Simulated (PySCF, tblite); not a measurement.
**C10H14SSi2, an adsorbate on a surface model (graphene edge): infrared bands, NMR shifts and interaction energy**

Aim: the infrared bands, NMR shifts and interaction energy of `Sc1cccc2ccccc12` with `[SiH3][SiH3]`.

Computed with tblite 0.8.0 and PySCF 2.14.0; each step states its level. No surroundings beyond the atoms listed, unless a continuum is named. Atoms count from 0, parts from 1.

## Step 1: The system as given

27 atoms, charge 0, multiplicity 1; geometry: rigid parts in contact. Parts: 1 = atoms 0–18, `Sc1cccc2ccccc12`, charge 0; 2 = atoms 19–26, `[SiH3][SiH3]`, charge 0.

## Step 2: Docking the parts with GFN1-xTB

Job settings and geometry (Å):

```
{"job": {"kind": "dock", "xc": "GFN1-xTB", "basis": "xTB"}, "charge": 0, "multiplicity": 1, "parts": [{"atoms": "0-18", "charge": 0, "multiplicity": 1}, {"atoms": "19-26", "charge": 0, "multiplicity": 1}]}
C      2.691444    -0.324686    -0.047769
C      2.382289     1.044105     0.044142
C      1.075734     1.456603     0.081989
C      0.015765     0.522516     0.031174
C      0.328938    -0.862013    -0.060935
C      1.687620    -1.255316    -0.099822
C     -0.719007    -1.811166    -0.110447
C     -2.025168    -1.400332    -0.068769
C     -2.344283    -0.035477     0.023032
C     -1.351865     0.917357     0.071729
S     -1.703745     2.628649     0.186048
H      3.729837    -0.636158    -0.077577
H      3.185966     1.771220     0.084509
H      0.841956     2.513015     0.152670
H      1.921364    -2.312547    -0.170258
H     -0.471792    -2.864539    -0.179952
H     -2.830788    -2.125328    -0.107069
H     -3.387319     0.261165     0.055573
H     -3.026948     2.512932     0.191733
Si    -0.703182     0.286064     5.679456
Si    -0.467987     0.601074     3.395753
H     -0.861445     1.523731     6.444563
H      0.432384    -0.386802     6.311716
H     -1.860767    -0.524617     6.059894
H      0.543736     1.593282     3.027920
H     -0.076247    -0.602560     2.659924
H     -1.683658     1.057367     2.719600
```

Method: GFN1-xTB search for minima from random contacts, gas phase.

Launch:

```console
$ OMP_NUM_THREADS=1 python cluster_run.py task.json out
```

One launch serves the whole session: the jobs run in the order shown.

Standard output:

```text
step      E/eV     max force
  0    -981.64322    0.356
  1    -981.64647    0.215
  2    -981.65065    0.189
  3    -981.65232    0.189
  4    -981.65648    0.177
  5    -981.65842    0.117
  6    -981.65960    0.117
  7    -981.66017    0.068
  8    -981.66061    0.067
  9    -981.66124    0.073
 10    -981.66217    0.097
 11    -981.66318    0.088
 12    -981.66400    0.055
 13    -981.66458    0.048
 14    -981.66512    0.071
 15    -981.66573    0.075
 16    -981.66635    0.079
 17    -981.66698    0.060
 18    -981.66773    0.093
 19    -981.66873    0.134
 20    -981.66974    0.114
 21    -981.67039    0.044
 22    -981.67072    0.036
 23    -981.67097    0.051
 24    -981.67127    0.063
 25    -981.67162    0.049
 26    -981.67198    0.044
 27    -981.67244    0.049
 28    -981.67326    0.102
 29    -981.67485    0.155
 30    -981.67779    0.183
 31    -981.68220    0.193
 32    -981.68720    0.187
 33    -981.69236    0.140
 34    -981.69611    0.137
 35    -981.69904    0.119
 36    -981.70196    0.114
 37    -981.70477    0.125
 38    -981.70812    0.170
 39    -981.71159    0.151
 40    -981.71382    0.160
 41    -981.71683    0.105
 42    -981.71895    0.068
 43    -981.72057    0.098
 44    -981.72199    0.103
 45    -981.72364    0.103
 46    -981.72518    0.091
 47    -981.72670    0.111
 48    -981.72813    0.117
 49    -981.72943    0.069
 50    -981.73052    0.062
 51    -981.73140    0.067
 52    -981.73220    0.059
 53    -981.73296    0.062
 54    -981.73375    0.068
 55    -981.73460    0.074
 56    -981.73546    0.061
 57    -981.73638    0.075
 58    -981.73753    0.104
 59    -981.73902    0.111
 60    -981.74056    0.083
 61    -981.74180    0.061
 62    -981.74268    0.064
 63    -981.74341    0.064
 64    -981.74426    0.064
 65    -981.74519    0.065
 66    -981.74597    0.046
 67    -981.74657    0.054
 68    -981.74712    0.067
 69    -981.74772    0.074
 70    -981.74839    0.064
 71    -981.74906    0.063
 72    -981.74970    0.057
 73    -981.75029    0.075
 74    -981.75087    0.080
 75    -981.75149    0.052
 76    -981.75219    0.057
 77    -981.75309    0.085
 78    -981.75426    0.110
 79    -981.75585    0.107
 80    -981.75830    0.118
 81    -981.76436    0.152
 82    -981.77079    0.197
 83    -981.77296    0.298
 84    -981.78118    0.275
 85    -981.78695    0.274
 86    -981.79458    0.387
 87    -981.80711    0.383
 88    -981.83209    0.283
 89    -981.84550    0.274
 90    -981.85670    0.285
 91    -981.86858    0.214
 92    -981.88116    0.332
 93    -981.88892    0.230
 94    -981.89649    0.211
 95    -981.90361    0.147
 96    -981.90760    0.146
 97    -981.91407    0.177
 98    -981.91885    0.141
 99    -981.92271    0.109
100    -981.92500    0.091
101    -981.92665    0.087
102    -981.92810    0.093
103    -981.92956    0.092
104    -981.93097    0.079
105    -981.93244    0.081
106    -981.93406    0.089
107    -981.93581    0.092
108    -981.93751    0.087
109    -981.93908    0.080
110    -981.94059    0.086
111    -981.94216    0.082
112    -981.94363    0.080
113    -981.94482    0.064
114    -981.94575    0.070
115    -981.94655    0.063
116    -981.94734    0.053
117    -981.94812    0.054
118    -981.94883    0.058
119    -981.94945    0.050
120    -981.94998    0.046
121    -981.95045    0.044
122    -981.95084    0.044
123    -981.95116    0.042
124    -981.95144    0.035
125    -981.95172    0.041
126    -981.95203    0.039
127    -981.95242    0.041
128    -981.95290    0.043
129    -981.95348    0.051
130    -981.95412    0.052
131    -981.95482    0.052
132    -981.95559    0.055
133    -981.95641    0.070
134    -981.95717    0.064
135    -981.95773    0.040
136    -981.95814    0.038
137    -981.95853    0.050
138    -981.95894    0.046
139    -981.95933    0.038
140    -981.95969    0.045
141    -981.96005    0.049
142    -981.96045    0.076
143    -981.96092    0.074
144    -981.96136    0.056
145    -981.96173    0.042
146    -981.96210    0.043
147    -981.96254    0.051
148    -981.96304    0.056
149    -981.96355    0.048
150    -981.96408    0.046
151    -981.96465    0.047
152    -981.96531    0.046
153    -981.96611    0.058
154    -981.96701    0.055
155    -981.96798    0.061
156    -981.96900    0.062
157    -981.96997    0.058
158    -981.97080    0.058
159    -981.97148    0.055
160    -981.97207    0.058
161    -981.97261    0.063
162    -981.97317    0.062
163    -981.97371    0.042
164    -981.97412    0.041
165    -981.97444    0.036
166    -981.97474    0.038
167    -981.97504    0.031
168    -981.97533    0.033
169    -981.97560    0.036
170    -981.97590    0.033
171    -981.97622    0.031
172    -981.97652    0.030
173    -981.97674    0.028
174    -981.97690    0.026
175    -981.97702    0.025
176    -981.97714    0.019
177    -981.97725    0.021
178    -981.97733    0.021
179    -981.97740    0.018
180    -981.97747    0.016
181    -981.97753    0.015
182    -981.97758    0.015

distinct minima (kcal/mol above the one taken): 0.00 -8.66
by PBE0-D3(BJ)/def2-SVP single points: 0.00 11.03
binding energy -11.748 kcal/mol
```

Wall time 3 min (1 thread of Arm Neoverse N1, shared host).

The steps of the relaxation:

| step | energy from step 0 (eV) | largest force (eV/Å) |
| --- | --- | --- |
| 0 | 0.0000 | 0.3567 |
| 7 | -0.0169 | 0.0677 |
| 14 | -0.0219 | 0.0711 |
| 21 | -0.0272 | 0.0447 |
| 28 | -0.0300 | 0.1022 |
| 35 | -0.0558 | 0.1187 |
| 42 | -0.0757 | 0.0679 |
| 49 | -0.0862 | 0.0691 |
| 56 | -0.0922 | 0.0606 |
| 63 | -0.1002 | 0.0639 |
| 70 | -0.1052 | 0.0638 |
| 77 | -0.1099 | 0.0845 |
| 84 | -0.1380 | 0.2746 |
| 91 | -0.2254 | 0.2132 |
| 98 | -0.2756 | 0.1409 |
| 105 | -0.2892 | 0.0816 |
| 112 | -0.3004 | 0.0808 |
| 119 | -0.3062 | 0.0501 |
| 126 | -0.3088 | 0.0385 |
| 133 | -0.3132 | 0.0696 |
| 140 | -0.3165 | 0.0442 |
| 147 | -0.3193 | 0.0509 |
| 154 | -0.3238 | 0.0551 |
| 161 | -0.3294 | 0.0636 |
| 168 | -0.3321 | 0.0337 |
| 175 | -0.3338 | 0.0257 |
| 182 | -0.3344 | 0.0146 |

Close pairs (by a distance rule), those that changed most:

| bond | before (Å) | after (Å) | change (Å) |
| --- | --- | --- | --- |
| Si19–Si20 | 2.317 | 2.350 | +0.033 |
| C9–S10 | 1.751 | 1.766 | +0.015 |
| Si20–H24 | 1.464 | 1.455 | -0.009 |
| Si20–H25 | 1.464 | 1.455 | -0.009 |
| Si20–H26 | 1.464 | 1.456 | -0.008 |
| C3–C9 | 1.424 | 1.420 | -0.004 |
| C8–C9 | 1.377 | 1.373 | -0.004 |
| S10–H18 | 1.328 | 1.326 | -0.003 |

Contacts between the parts in the structure taken on (a selection, picked against the atoms' radii; other short pairs can be missing):

| atoms | distance (Å) | kind (by distance and angle) | angle (°) |
| --- | --- | --- | --- |
| Si20···S10 | 2.75 | tetrel bond | 178 |

Minima and a leading contact of each: 0.00 kcal/mol, Si20···S10 2.75 Å (tetrel bond); -8.66 kcal/mol, Si19···S10 2.66 Å (tetrel bond).

## Step 3: Infrared spectrum: GFN1-xTB

Job settings and geometry (Å):

```
{"job": {"kind": "ir", "xc": "GFN1-xTB", "basis": "xTB"}, "charge": 0, "multiplicity": 1, "parts": [{"atoms": "0-18", "charge": 0, "multiplicity": 1}, {"atoms": "19-26", "charge": 0, "multiplicity": 1}]}
C      2.847924    -0.458867    -0.421760
C      2.492611     0.745848     0.210501
C      1.174801     1.054355     0.423813
C      0.148600     0.166090     0.027524
C      0.506375    -1.040798    -0.636654
C      1.876473    -1.326388    -0.845857
C     -0.510420    -1.926431    -1.064788
C     -1.828717    -1.633793    -0.837190
C     -2.191939    -0.456063    -0.161194
C     -1.227954     0.425440     0.261869
S     -1.646933     1.897805     1.142747
H      3.895935    -0.691217    -0.575286
H      3.269953     1.430781     0.529307
H      0.908107     1.991192     0.898622
H      2.144106    -2.250239    -1.347799
H     -0.228083    -2.840717    -1.574903
H     -2.609249    -2.310690    -1.165244
H     -3.241240    -0.253761     0.023568
H     -2.963194     1.746526     1.098718
Si    -0.744334     0.990347     6.079317
Si    -1.178690     1.363104     3.799756
H     -0.728547     2.169950     6.948814
H      0.552369     0.380031     6.386806
H     -1.665376     0.102611     6.794355
H      0.086269     1.846734     3.269004
H     -1.576338     0.066220     3.273171
H     -2.239675     2.359469     3.761610
```

Method: GFN1-xTB harmonic vibrations, gas phase.

Standard output:

```text
mode    cm-1     km/mol
  1     -22.0      0.23
  2      18.1      0.56
  3      33.9      0.36
  4      63.2      0.35
  5      93.8      2.91
  6     103.3      3.22
  7     112.9     10.16
  8     149.5     64.43
  9     159.7      0.77
 10     198.5      4.49
 11     214.7      1.21
 12     346.4     54.03
 13     371.4     20.00
 14     376.4     21.89
 15     395.7     38.23
 16     401.8      8.32
 17     419.8     24.58
 18     429.3      1.60
 19     453.1     95.75
 20     485.7      0.39
 21     504.5      0.86
 22     522.5      1.21
 23     580.9      0.06
 24     655.3     97.14
 25     658.0     28.02
 26     663.3     77.24
 27     710.8      0.23
 28     732.2      5.45
 29     771.4      0.66
 30     784.7     27.04
 31     806.2   1959.92
 32     833.8     13.17
 33     849.0      7.11
 34     857.3    175.43
 35     863.3    152.29
 36     866.3     22.59
 37     898.1    168.75
 38     899.3    184.26
 39     901.4      4.92
 40     905.7      5.40
 41     908.3     34.68
 42     911.0      8.21
 43     921.4      0.48
 44     962.6      7.20
 45    1068.0      6.84
 46    1096.5      5.33
 47    1135.3      0.24
 48    1143.3      0.52
 49    1145.9      1.04
 50    1202.0      8.98
 51    1212.3      1.09
 52    1236.2      1.04
 53    1336.1      3.98
 54    1351.2     27.71
 55    1380.4      0.94
 56    1415.5      1.16
 57    1445.1      7.85
 58    1501.8     14.76
 59    1557.8     22.05
 60    1598.2      4.96
 61    1607.7      0.80
 62    2135.9    445.73
 63    2137.0    447.94
 64    2145.2    139.91
 65    2152.1     17.99
 66    2177.8    417.87
 67    2185.0    378.22
 68    2637.5    130.57
 69    3100.2      3.17
 70    3102.4      3.15
 71    3106.6      9.00
 72    3109.7      6.60
 73    3117.1     18.77
 74    3120.7     18.51
 75    3126.7      8.93
```

It took 8.2 s on 1 thread of Arm Neoverse N1, shared host; peak memory 0.27 GiB.

The strongest bands and the atoms that carry them:

| cm⁻¹ | km/mol | atoms |
| --- | --- | --- |
| 806 | 1959.9 | H26 19 %, H23 16 %, H21 16 %, H22 15 % |
| 899 | 184.3 | H22 44 %, H23 31 %, H21 14 % |
| 2136 | 445.7 | H22 68 %, H21 15 %, H23 13 % |
| 2137 | 447.9 | H23 48 %, H21 48 % |
| 2178 | 417.9 | H26 47 %, H25 43 % |
| 2185 | 378.2 | H24 69 %, H25 24 % |

Strongest bands of the parts alone (cm⁻¹, km/mol): part 1: 783 (64), 1559 (35), 2629 (182); part 2: 755 (1825), 2149 (410), 2150 (413).

On forming the cluster at 298.15 K and 1 atm (harmonic, kcal/mol): zero-point energy +1.69, all enthalpy terms beyond the electronic energy +1.37, −TΔS +11.72. 1 imaginary mode is left out of these sums, so they are rough.

[end of part 1 of 3]
